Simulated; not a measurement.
# Ca2SiN2: a trial structure relaxed, part 2 of 4

The task: take a trial cell of Ca2SiN2 to zero force and stress.

DFT PBE, scalar-relativistic, plane waves, PAW. The steps go on from the part before.

### Step 4. Coarse relaxation

input.yaml reads:

```yaml
crystal:
  lattice:
    - [2.31965025, 1.3392507, 4.33683286]
    - [-2.31965025, 1.3392507, 4.33683286]
    - [0.0, -2.6785014, 4.33683286]
  atoms:
    - { symbol: Ca, position: [0.83626394, 0.83626394, 0.83626394] }
    - { symbol: Ca, position: [0.16373606, 0.16373606, 0.16373606] }
    - { symbol: Si, position: [0.0, 0.0, 0.0] }
    - { symbol: "N", position: [0.3008535, 0.3008535, 0.3008535] }
    - { symbol: "N", position: [0.6991465, 0.6991465, 0.6991465] }
basis:
  ecutwfc: 420
kpoints:
  mp_grid: { grid: [6, 6, 6] }
hamiltonian:
  xc: pbe
scf:
  occupations: { method: gaussian, width: 0.1 }
  lower_state_search: "off"
output:
  forces: true
  stress: true
  eigenvalues: true
relax:
  adjacent_minimum: "off"
  f_tol: 0.04
  max_steps: 70
  cell: { stress_tol: 0.4 }
```

Run with:

```bash
dft run input.yaml --threads 1 --pin off --max-ram 2560MiB --backend cpu --events-out ev --progress --plain --runs-dir out
```

Standard output:

```text
Warning: RAYON_NUM_THREADS=1 ignored (pool sized by the plan → 1); use --threads N
Engine: dft, x86_64-unknown-linux-gnu
Pseudopotentials: kind: paw
Pseudopotential: Ca, paw, valence charge 10, recommended cutoff 420 eV (normal), Ca.paw
Pseudopotential: Si, paw, valence charge 4, recommended cutoff 420 eV (normal), Si.paw
Pseudopotential: N, paw, valence charge 5, recommended cutoff 420 eV (normal), N.paw
Functional definition: PBE
  parameter kappa = 0.804
  parameter beta = 0.06672455060314922
  exchange = pbe_x(kappa = kappa, mu = beta*pi^2/3)
  correlation = pbe_c(beta = beta)
Crystal: 5 atoms, lattice volume = 80.837 Å³
Basis set: ecut = 420 eV, 1593 PW (Γ), exchange–correlation on 72×72×72 points (8 copies of the dense FFT grid, shifted against one another)
Bands: 22, of which v1, the nominal top of the filled ones, is band 17 counted from 1 (16 counted from 0)
Symmetry: 12 space group operations
Space group: R-3m (ITA 166), of the structure as read, at distance tolerance 4.3e-5 Å
k-points: 32 of 216
Non-local potential: Ca, projectors of the file, l = 0: 3, l = 1: 2, l = 2: 2
Non-local potential: Si, projectors of the file, l = 0: 2, l = 1: 2, l = 2: 2
Non-local potential: N, projectors of the file, l = 0: 2, l = 1: 2, l = 2: 1
PAW form: soft (Blöchl's): semilocal exchange-correlation on the pseudo side does not see the compensation charge
PAW one-centre angular grid: Ca, 110 points (default); XC on 64 Gauss nodes
PAW one-centre angular grid: Si, 110 points (default); XC on 64 Gauss nodes
PAW one-centre angular grid: N, 110 points (default); XC on 64 Gauss nodes
Initial density: superposition of atomic densities (neutral atoms: chi_scale 0, normalization atom), corrected by the library's trained network
Initial wavefunctions: pseudopotential atomic-orbital guess
Functional: x = pbe(κ = 0.804, μ = 0.2195149727645171), c = pbe(β = 0.06672455060314922)
SCF iter   1: F=—  HF=-5023.460390 eV  |F-HF|=—  |Δ(HF+E_count)|=         —  Δρ=1.90e-2  dr2=2.55e-1  ethr=1.77e-3  ⟨swp⟩=6.2  Hψ=3871  notcnv=0
preconditioner: auto → Kerker (q_TF=auto, 2.362 Å⁻¹)  [metal: Δε(μ)=0.013 eV  Ē_g=6.288 eV  σ=0.100 eV  W_gap=0.07  n_scr=14 (ndim 8)  ℏωp=17.5 eV  f_vac=0.000  D(μ)=3.34/eV (n_scr^D=26)]
SCF iter   2: F=—  HF=-5023.431490 eV  |F-HF|=—  |Δ(HF+E_count)|=   2.89e-2  Δρ=7.75e-3  dr2=3.80e-2  ethr=7.49e-4  ⟨swp⟩=1.1  Hψ=964  notcnv=0  defer=1
SCF iter   3: F=—  HF=-5023.426773 eV  |F-HF|=—  |Δ(HF+E_count)|=   4.72e-3  Δρ=1.18e-3  dr2=1.75e-3  ethr=1.12e-4  ⟨swp⟩=2.5  Hψ=1118  notcnv=0  defer=1
SCF iter   4: F=—  HF=-5023.426877 eV  |F-HF|=—  |Δ(HF+E_count)|=   1.04e-4  Δρ=4.77e-4  dr2=2.72e-4  ethr=5.14e-6  ⟨swp⟩=2.4  Hψ=957  notcnv=0  defer=1
SCF iter   5: F=—  HF=-5023.426894 eV  |F-HF|=—  |Δ(HF+E_count)|=   1.75e-5  Δρ=1.03e-4  dr2=1.60e-5  ethr=8.00e-7  ⟨swp⟩=2.0  Hψ=878  notcnv=0  defer=1
SCF iter   6: F=—  HF=-5023.426918 eV  |F-HF|=—  |Δ(HF+E_count)|=   2.34e-5  Δρ=2.66e-5  dr2=7.25e-7  ethr=4.70e-8  ⟨swp⟩=2.1  Hψ=966  notcnv=0  defer=5
SCF iter   7: F=—  HF=-5023.426918 eV  |F-HF|=—  |Δ(HF+E_count)|=   2.14e-7  Δρ=9.12e-6  dr2=1.38e-7  ethr=2.94e-10  ⟨swp⟩=7.0  Hψ=3584  notcnv=0
SCF iter   8: F=-5023.426918 eV  HF=-5023.426918 eV  |F-HF|=6.12e-9  |Δ(HF+E_count)|=   3.30e-9  Δρ=3.85e-6  dr2=2.33e-8  ethr=2.94e-10  ⟨swp⟩=4.0  Hψ=2137  notcnv=0
SCF 1 converged in 8 iterations: F = -5023.426918 eV  dr2 = 2.33e-8
relax step   1: F+E_penalty+E_count = -5023.42691806 eV  Δ(F+E_penalty+E_count) = +0.000e0 eV  max|allowed force component| = 4.059e0 eV/Å  Δτ_max = 0.0000 Å  P = +29.728 GPa  Ω = 80.837 Å³  (8 SCF iters, dr2 threshold 1.00e-7 eV, accepted)
[... from here on, the SCF cycles and remarks between the steps are left out ...]
relax step   2: F+E_penalty+E_count = -5025.65219633 eV  Δ(F+E_penalty+E_count) = -2.225e0 eV  max|allowed force component| = 3.247e0 eV/Å  Δτ_max = 0.0671 Å  P = +19.623 GPa  Ω = 85.237 Å³  energy of the carried Pulay correction = -5.791e-3 eV  (7 SCF iters, dr2 threshold 5.00e-7 eV, accepted)
relax step   3: F+E_penalty+E_count = -5027.67423784 eV  Δ(F+E_penalty+E_count) = -2.022e0 eV  max|allowed force component| = 1.966e0 eV/Å  Δτ_max = 0.1521 Å  P = +8.070 GPa  Ω = 90.052 Å³  energy of the carried Pulay correction = -1.179e-2 eV  (7 SCF iters, dr2 threshold 5.00e-7 eV, accepted)
relax step   4: F+E_penalty+E_count = -5029.34289649 eV  Δ(F+E_penalty+E_count) = -1.669e0 eV  max|allowed force component| = 2.398e0 eV/Å  Δτ_max = 0.1953 Å  P = +1.639 GPa  Ω = 92.042 Å³  energy of the carried Pulay correction = -1.417e-2 eV  (7 SCF iters, dr2 threshold 5.00e-7 eV, accepted)
relax step   5: F+E_penalty+E_count = -5031.18324228 eV  Δ(F+E_penalty+E_count) = -1.840e0 eV  max|allowed force component| = 2.722e0 eV/Å  Δτ_max = 0.1957 Å  P = -3.126 GPa  Ω = 91.961 Å³  energy of the carried Pulay correction = -1.407e-2 eV  (7 SCF iters, dr2 threshold 5.00e-7 eV, accepted)
relax step   6: F+E_penalty+E_count = -5032.93983620 eV  Δ(F+E_penalty+E_count) = -1.757e0 eV  max|allowed force component| = 2.388e0 eV/Å  Δτ_max = 0.1960 Å  P = -6.429 GPa  Ω = 90.429 Å³  energy of the carried Pulay correction = -1.224e-2 eV  (8 SCF iters, dr2 threshold 5.00e-7 eV, accepted)
relax step   7: F+E_penalty+E_count = -5034.55705938 eV  Δ(F+E_penalty+E_count) = -1.617e0 eV  max|allowed force component| = 1.468e0 eV/Å  Δτ_max = 0.1924 Å  P = -6.097 GPa  Ω = 85.482 Å³  energy of the carried Pulay correction = -6.105e-3 eV  (7 SCF iters, dr2 threshold 5.00e-7 eV, accepted)
relax step   8: F+E_penalty+E_count = -5035.59940276 eV  Δ(F+E_penalty+E_count) = -1.042e0 eV  max|allowed force component| = 2.954e-1 eV/Å  Δτ_max = 0.1950 Å  P = +0.231 GPa  Ω = 78.340 Å³  energy of the carried Pulay correction = +3.427e-3 eV  (7 SCF iters, dr2 threshold 5.00e-7 eV, accepted)
relax step   9: F+E_penalty+E_count = -5035.82985349 eV  Δ(F+E_penalty+E_count) = -2.305e-1 eV  max|allowed force component| = 1.237e-1 eV/Å  Δτ_max = 0.0369 Å  P = +1.043 GPa  Ω = 77.861 Å³  energy of the carried Pulay correction = +4.098e-3 eV  (6 SCF iters, dr2 threshold 5.00e-7 eV, accepted)
relax step  10: F+E_penalty+E_count = -5035.96321944 eV  Δ(F+E_penalty+E_count) = -1.334e-1 eV  max|allowed force component| = 1.458e-1 eV/Å  Δτ_max = 0.0323 Å  P = +1.677 GPa  Ω = 77.880 Å³  energy of the carried Pulay correction = +4.072e-3 eV  (7 SCF iters, dr2 threshold 5.00e-7 eV, accepted)
relax step  11: F+E_penalty+E_count = -5036.01002791 eV  Δ(F+E_penalty+E_count) = -4.681e-2 eV  max|allowed force component| = 1.424e-1 eV/Å  Δτ_max = 0.0063 Å  P = +0.263 GPa  Ω = 79.417 Å³  energy of the carried Pulay correction = +1.936e-3 eV  (6 SCF iters, dr2 threshold 5.00e-7 eV, accepted)
relax step  12: F+E_penalty+E_count = -5036.02597392 eV  Δ(F+E_penalty+E_count) = -1.595e-2 eV  max|allowed force component| = 9.878e-2 eV/Å  Δτ_max = 0.0310 Å  P = +0.692 GPa  Ω = 79.494 Å³  energy of the carried Pulay correction = +1.830e-3 eV  (7 SCF iters, dr2 threshold 5.00e-7 eV, accepted)
relax step  13: F+E_penalty+E_count = -5036.03146175 eV  Δ(F+E_penalty+E_count) = -5.488e-3 eV  max|allowed force component| = 3.561e-2 eV/Å  Δτ_max = 0.0403 Å  P = +0.050 GPa  Ω = 80.427 Å³  energy of the carried Pulay correction = +5.546e-4 eV  (7 SCF iters, dr2 threshold 5.00e-7 eV, accepted)
relax step  14: F+E_penalty+E_count = -5036.23816601 eV  Δ(F+E_penalty+E_count) = -2.067e-1 eV  max|allowed force component| = 5.408e-2 eV/Å  Δτ_max = 0.0000 Å  P = +2.146 GPa  Ω = 80.427 Å³  stress off target by 5.45e0 GPa  SCF on the basis re-selected at this cell (its energy is not comparable with the rows above)  (7 SCF iters)
relax step  15: F+E_penalty+E_count = -5036.32144749 eV  Δ(F+E_penalty+E_count) = -8.328e-2 eV  max|allowed force component| = 1.558e-1 eV/Å  Δτ_max = 0.0565 Å  P = +1.460 GPa  Ω = 83.951 Å³  energy of the carried Pulay correction = -5.051e-3 eV  (7 SCF iters, dr2 threshold 5.00e-7 eV, accepted)
relax step  16: F+E_penalty+E_count = -5036.39174418 eV  Δ(F+E_penalty+E_count) = -7.030e-2 eV  max|allowed force component| = 3.110e-2 eV/Å  Δτ_max = 0.0114 Å  P = +0.826 GPa  Ω = 85.356 Å³  energy of the carried Pulay correction = -7.060e-3 eV  (7 SCF iters, dr2 threshold 5.00e-7 eV, accepted)
relax step  17: F+E_penalty+E_count = -5036.43693936 eV  Δ(F+E_penalty+E_count) = -4.520e-2 eV  max|allowed force component| = 8.535e-2 eV/Å  Δτ_max = 0.0158 Å  P = +0.609 GPa  Ω = 87.361 Å³  energy of the carried Pulay correction = -9.838e-3 eV  (7 SCF iters, dr2 threshold 5.00e-7 eV, accepted)
relax step  18: F+E_penalty+E_count = -5036.46475690 eV  Δ(F+E_penalty+E_count) = -2.782e-2 eV  max|allowed force component| = 3.450e-2 eV/Å  Δτ_max = 0.0238 Å  P = -0.276 GPa  Ω = 89.099 Å³  energy of the carried Pulay correction = -1.221e-2 eV  (7 SCF iters, dr2 threshold 5.00e-7 eV, accepted)
relax step  19: F+E_penalty+E_count = -5036.46764398 eV  Δ(F+E_penalty+E_count) = -2.887e-3 eV  max|allowed force component| = 2.908e-1 eV/Å  Δτ_max = 0.0196 Å  P = +1.872 GPa  Ω = 88.091 Å³  energy of the carried Pulay correction = -1.098e-2 eV  (7 SCF iters, dr2 threshold 5.00e-7 eV, accepted)
relax step  20: F+E_penalty+E_count = -5036.50916544 eV  Δ(F+E_penalty+E_count) = -4.152e-2 eV  max|allowed force component| = 2.517e-1 eV/Å  Δτ_max = 0.0559 Å  P = +0.069 GPa  Ω = 88.198 Å³  energy of the carried Pulay correction = -1.122e-2 eV  (8 SCF iters, dr2 threshold 5.00e-7 eV, accepted)
relax step  21: F+E_penalty+E_count = -5036.64933461 eV  Δ(F+E_penalty+E_count) = -1.402e-1 eV  max|allowed force component| = 5.352e-1 eV/Å  Δτ_max = 0.0731 Å  P = -2.116 GPa  Ω = 87.850 Å³  energy of the carried Pulay correction = -1.086e-2 eV  (8 SCF iters, dr2 threshold 5.00e-7 eV, accepted)
relax step  22: F+E_penalty+E_count = -5037.17721804 eV  Δ(F+E_penalty+E_count) = -5.279e-1 eV  max|allowed force component| = 5.478e-1 eV/Å  Δτ_max = 0.1121 Å  P = -4.790 GPa  Ω = 83.524 Å³  energy of the carried Pulay correction = -5.104e-3 eV  (10 SCF iters, dr2 threshold 5.00e-7 eV, accepted)
relax step  23: F+E_penalty+E_count = -5037.81974013 eV  Δ(F+E_penalty+E_count) = -6.425e-1 eV  max|allowed force component| = 2.463e-1 eV/Å  Δτ_max = 0.0908 Å  P = -3.394 GPa  Ω = 76.359 Å³  energy of the carried Pulay correction = +5.198e-3 eV  (11 SCF iters, dr2 threshold 5.00e-7 eV, accepted)
relax step  24: F+E_penalty+E_count = -5038.21250574 eV  Δ(F+E_penalty+E_count) = -3.928e-1 eV  max|allowed force component| = 6.730e-1 eV/Å  Δτ_max = 0.1019 Å  P = -0.356 GPa  Ω = 67.809 Å³  energy of the carried Pulay correction = +1.887e-2 eV  (9 SCF iters, dr2 threshold 5.00e-7 eV, accepted)
relax step  25: F+E_penalty+E_count = -5038.16310483 eV  Δ(F+E_penalty+E_count) = +4.940e-2 eV  max|allowed force component| = 1.084e0 eV/Å  Δτ_max = 0.0495 Å  P = +10.593 GPa  Ω = 62.704 Å³  energy of the carried Pulay correction = +2.776e-2 eV  (8 SCF iters, dr2 threshold 5.00e-7 eV, rejected (line search))
relax step  26: F+E_penalty+E_count = -5038.29727186 eV  Δ(F+E_penalty+E_count) = -8.477e-2 eV  max|allowed force component| = 5.793e-1 eV/Å  Δτ_max = 0.0421 Å  P = +0.802 GPa  Ω = 67.654 Å³  energy of the carried Pulay correction = +1.908e-2 eV  (10 SCF iters, accepted)
relax step  27: F+E_penalty+E_count = -5038.34078816 eV  Δ(F+E_penalty+E_count) = -4.352e-2 eV  max|allowed force component| = 5.078e-1 eV/Å  Δτ_max = 0.0256 Å  P = +2.401 GPa  Ω = 65.536 Å³  energy of the carried Pulay correction = +2.270e-2 eV  (7 SCF iters, dr2 threshold 5.00e-7 eV, accepted)
relax step  28: F+E_penalty+E_count = -5038.35820649 eV  Δ(F+E_penalty+E_count) = -1.742e-2 eV  max|allowed force component| = 4.150e-2 eV/Å  Δτ_max = 0.0116 Å  P = -0.786 GPa  Ω = 66.966 Å³  energy of the carried Pulay correction = +2.019e-2 eV  (6 SCF iters, dr2 threshold 5.00e-7 eV, accepted)
relax step  29: F+E_penalty+E_count = -5038.35598647 eV  Δ(F+E_penalty+E_count) = +2.220e-3 eV  max|allowed force component| = 2.843e-2 eV/Å  Δτ_max = 0.0010 Å  P = +1.096 GPa  Ω = 66.485 Å³  energy of the carried Pulay correction = +2.106e-2 eV  (5 SCF iters, dr2 threshold 5.00e-7 eV, rejected (line search))
relax step  30: F+E_penalty+E_count = -5038.36023211 eV  Δ(F+E_penalty+E_count) = -2.026e-3 eV  max|allowed force component| = 2.923e-3 eV/Å  Δτ_max = 0.0010 Å  P = -0.009 GPa  Ω = 66.765 Å³  energy of the carried Pulay correction = +2.055e-2 eV  (6 SCF iters, accepted)
relax step  31: F+E_penalty+E_count = -5039.04247089 eV  Δ(F+E_penalty+E_count) = -6.822e-1 eV  max|allowed force component| = 2.389e-2 eV/Å  Δτ_max = 0.0000 Å  P = +6.773 GPa  Ω = 66.765 Å³  stress off target by 1.93e1 GPa  SCF on the basis re-selected at this cell (its energy is not comparable with the rows above)  (7 SCF iters)
relax step  32: F+E_penalty+E_count = -5039.14056045 eV  Δ(F+E_penalty+E_count) = -9.809e-2 eV  max|allowed force component| = 1.366e-2 eV/Å  Δτ_max = 0.0038 Å  P = +5.501 GPa  Ω = 67.350 Å³  energy of the carried Pulay correction = -1.123e-3 eV  (5 SCF iters, dr2 threshold 5.00e-7 eV, accepted)
relax step  33: F+E_penalty+E_count = -5039.24986293 eV  Δ(F+E_penalty+E_count) = -1.093e-1 eV  max|allowed force component| = 1.638e-2 eV/Å  Δτ_max = 0.0063 Å  P = +3.615 GPa  Ω = 68.294 Å³  energy of the carried Pulay correction = -2.903e-3 eV  (6 SCF iters, dr2 threshold 5.00e-7 eV, accepted)
relax step  34: F+E_penalty+E_count = -5039.32549112 eV  Δ(F+E_penalty+E_count) = -7.563e-2 eV  max|allowed force component| = 9.670e-2 eV/Å  Δτ_max = 0.0039 Å  P = +1.313 GPa  Ω = 69.412 Å³  energy of the carried Pulay correction = -5.009e-3 eV  (6 SCF iters, dr2 threshold 5.00e-7 eV, accepted)
relax step  35: F+E_penalty+E_count = -5039.32897339 eV  Δ(F+E_penalty+E_count) = -3.482e-3 eV  max|allowed force component| = 1.904e-1 eV/Å  Δτ_max = 0.0274 Å  P = -0.650 GPa  Ω = 71.301 Å³  energy of the carried Pulay correction = -8.316e-3 eV  (8 SCF iters, dr2 threshold 5.00e-7 eV, accepted)
relax step  36: F+E_penalty+E_count = -5039.33884048 eV  Δ(F+E_penalty+E_count) = -9.867e-3 eV  max|allowed force component| = 6.044e-3 eV/Å  Δτ_max = 0.0144 Å  P = -0.041 GPa  Ω = 70.487 Å³  energy of the carried Pulay correction = -6.928e-3 eV  (7 SCF iters, dr2 threshold 5.00e-7 eV, accepted)
relax step  37: F+E_penalty+E_count = -5039.35465876 eV  Δ(F+E_penalty+E_count) = -1.582e-2 eV  max|allowed force component| = 5.800e-3 eV/Å  Δτ_max = 0.0000 Å  P = +0.247 GPa  Ω = 70.487 Å³  stress off target by 5.65e-1 GPa  SCF on the basis re-selected at this cell (its energy is not comparable with the rows above)  (5 SCF iters)
relax step  38: F+E_penalty+E_count = -5039.35466564 eV  Δ(F+E_penalty+E_count) = -6.882e-6 eV  max|allowed force component| = 1.629e-3 eV/Å  Δτ_max = 0.0011 Å  P = +0.012 GPa  Ω = 70.663 Å³  energy of the carried Pulay correction = -2.973e-4 eV  (5 SCF iters, dr2 threshold 5.00e-7 eV, accepted)
relax step  39: F+E_penalty+E_count = -5039.35492428 eV  Δ(F+E_penalty+E_count) = -2.586e-4 eV  max|allowed force component| = 1.667e-3 eV/Å  Δτ_max = 0.0000 Å  P = +0.013 GPa  Ω = 70.663 Å³  stress off target by 3.07e-2 GPa  SCF on the basis re-selected at this cell (its energy is not comparable with the rows above)  (4 SCF iters)
basis re-selected at this cell: Δ(F+E_penalty+E_count) = -2.586e-4 eV, ΔP = +0.001 GPa vs the last step (what re-selecting the basis moved, of the pressure what is left beyond the Pulay correction that the steps carried, after the strain that the cell walked since its last selection, with what the two solves' SCF thresholds leave and, on support functions, any second-order correction that the steps lacked; it is no measure of the basis error at this ecutwfc). This SCF's stress stands 3.07e-2 GPa from its target on what of the cell is left free (relax.cell.stress_tol is 4.00e-1 GPa) and its largest allowed force component is 1.67e-3 eV/Å (relax.f_tol is 4.00e-2 eV/Å): within both
SCF converged after 4 iterations
Free energy (F): -5039.354924 eV
Harris-Foulkes:  -5039.354924 eV  (|F-HF|=4.01e-10)
Internal energy: -5039.350578 eV  (E = F + TS)
E sigma→0 (E₀):  -5039.352751 eV
Entropy (-TS):   -0.004346 eV (-0.869 meV/atom)
Fermi energy:    11.496894 eV
--- Per-component energies (eV) ---
  E_band       = -174.825737
  E_kinetic    = 868.596891
  E_local      = -1797.334749  (includes V_loc(G=0)·N_el)
  E_nonlocal   = 240.787042
  E_hartree    = 615.116683
  E_xc         = -454.014975
  E_vxc        = -547.915545  (∫ρ·V_xc dr)
  E_paw        = -2483.368192  (= ΣΔE_a)
  E_vpaw       = -169.193423  (= ΣTr[D̂ρ^β])
  E_aug_tail   = 0.000180  (compensation charges beyond the density's cutoff)
  E_ewald      = -2029.133457
  E_smearing   = -0.004346  (= −TS)
  E_closure    = 0.000000  (closes the sum)
  Σ components = -5039.354924   (vs F -5039.354924, Δ=0.00e0)
--- Forces (eV/Å), atoms counted from 1 ---
  atom   1  Ca    -0.00000000    -0.00000000     0.00031025
  atom   2  Ca     0.00000000     0.00000000    -0.00031025
  atom   3  Si     0.00000000     0.00000000     0.00000000
  atom   4  N      0.00000000     0.00000000    -0.00166727
  atom   5  N     -0.00000000    -0.00000000     0.00166727
  max |Σ_I F_I| component: 2.17e-19 eV/Å
--- Stress (GPa, compression-positive) ---
        0.004769       0.000000       0.000000
        0.000000       0.004769       0.000000
        0.000000       0.000000       0.030727
  P = ⅓ Tr σ = 0.0134 GPa (0.134 kbar)
--- Band table (eV; the first three rows and the last of 32) ---
  k-point 0: bands = ["-29.9733", "-29.9589", "-11.2095", "-10.9980", "-10.5908", "-10.5908", "-10.5833", "-10.5833", "-6.8604", "-3.6573", "4.4955", "7.8505", "7.8505", "7.9830", "8.3615", "8.3615", "8.6739", "11.8319", "12.3622", "13.2582", "13.6263", "14.5044"]
  k-point 1: bands = ["-29.9294", "-29.9168", "-11.1207", "-10.9776", "-10.8629", "-10.8271", "-10.6492", "-10.6390", "-6.4783", "-3.5026", "4.5675", "5.8328", "7.1010", "7.1715", "8.3791", "8.5646", "9.3231", "11.7694", "12.7880", "13.5899", "13.8117", "14.0308"]
  k-point 2: bands = ["-29.8398", "-29.8317", "-11.4072", "-11.3973", "-10.9108", "-10.8063", "-10.7629", "-10.7489", "-5.4445", "-3.3328", "2.8270", "4.4035", "6.2503", "6.6783", "8.2829", "8.4038", "10.2107", "11.5783", "12.3430", "13.0878", "13.5758", "15.2493"]
  k-point 31: bands = ["-29.9731", "-29.9591", "-11.1420", "-11.0717", "-10.5907", "-10.5907", "-10.5835", "-10.5835", "-6.8415", "-3.6788", "4.6126", "7.2692", "7.8527", "7.8527", "8.3593", "8.3593", "9.9055", "10.8471", "12.5015", "13.1708", "14.0328", "14.3808"]
--- Relaxed structure (35 steps of the walk, 33 accepted, 4 SCFs on fresh bases) ---
  F+E_penalty+E_count = -5039.35492428 eV   max|allowed force component| = 1.667e-3 eV/Å   (the final SCF, on the basis selected at the relaxed cell)
  cell:  # Å, volume = 70.6632 Å³
    - [1.5452415702277802, 0.8921456365340087, 8.542993002125561]
    - [-1.5452415702277802, 0.8921456365340087, 8.542993002125561]
    - [3.526452023128258e-33, -1.784291273068018, 8.542993002125561]
  atoms:
    - { symbol: Ca, position: [0.7696429548313654, 0.7696429548313654, 0.7696429548313654] }
    - { symbol: Ca, position: [0.23035704516863473, 0.23035704516863473, 0.23035704516863478] }
    - { symbol: Si, position: [2.113321555293726e-18, 2.113321555293725e-18, 2.1133215552937207e-18] }
    - { symbol: N, position: [0.3721313494751805, 0.3721313494751805, 0.3721313494751805] }
    - { symbol: N, position: [0.6278686505248195, 0.6278686505248195, 0.6278686505248195] }
```

Wall time 6.8 min (1 thread of Intel Xeon at 2.50GHz (Skylake/Cascade Lake), shared host); peak memory 0.54 GiB.

The steps of the relaxation:

```csv
step,E - E(step 1) (eV/cell),largest force component (eV/Å),pressure (GPa),volume (Å³)
1,0.0000,4.0588,29.73,80.84
2,-2.2253,3.2465,19.62,85.24
3,-4.2473,1.9660,8.07,90.05
4,-5.9160,2.3977,1.64,92.04
5,-7.7563,2.7220,-3.13,91.96
6,-9.5129,2.3883,-6.43,90.43
7,-11.1301,1.4684,-6.10,85.48
8,-12.1725,0.2954,0.23,78.34
9,-12.4029,0.1237,1.04,77.86
10,-12.5363,0.1458,1.68,77.88
11,-12.5831,0.1424,0.26,79.42
12,-12.5991,0.0988,0.69,79.49
13,-12.6045,0.0356,0.05,80.43
14,-12.8112,0.0541,2.15,80.43
15,-12.8945,0.1558,1.46,83.95
16,-12.9648,0.0311,0.83,85.36
17,-13.0100,0.0853,0.61,87.36
18,-13.0378,0.0345,-0.28,89.10
19,-13.0407,0.2908,1.87,88.09
20,-13.0822,0.2517,0.07,88.20
21,-13.2224,0.5352,-2.12,87.85
22,-13.7503,0.5478,-4.79,83.52
23,-14.3928,0.2463,-3.39,76.36
24,-14.7856,0.6730,-0.36,67.81
25,-14.7362,1.0841,10.59,62.70
26,-14.8704,0.5793,0.80,67.65
27,-14.9139,0.5078,2.40,65.54
28,-14.9313,0.0415,-0.79,66.97
29,-14.9291,0.0284,1.10,66.49
30,-14.9333,0.0029,-0.01,66.76
31,-15.6156,0.0239,6.77,66.76
32,-15.7136,0.0137,5.50,67.35
33,-15.8229,0.0164,3.61,68.29
34,-15.8986,0.0967,1.31,69.41
35,-15.9021,0.1904,-0.65,71.30
36,-15.9119,0.0060,-0.04,70.49
37,-15.9277,0.0058,0.25,70.49
38,-15.9277,0.0016,0.01,70.66
39,-15.9280,0.0017,0.01,70.66
```

Step 1 is the start. Steps 14, 31, 37, 39 each repeat the geometry before them on a plane-wave basis chosen anew, so the energy can jump there without any move. Steps 25, 29 were tried and not accepted.

Lengths and angles in the start's conventional setting:

|  | before | after | change |
| --- | --- | --- | --- |
| a (Å) | 4.639 | 3.090 | -33.4 % |
| b (Å) | 4.639 | 3.090 | -33.4 % |
| c (Å) | 13.010 | 25.629 | +97.0 % |
| volume (Å³/atom) | 16.17 | 14.13 | -12.6 % |
| shortest distance (Å) | 1.784 | 2.043 | +14.5 % |
| space group (0.01 Å) | R-3m | R-3m | same |

Forces and stress were held to the start's 12 operations: a distortion of lower symmetry was not tested.

(Part 2 of 4 ends here.)
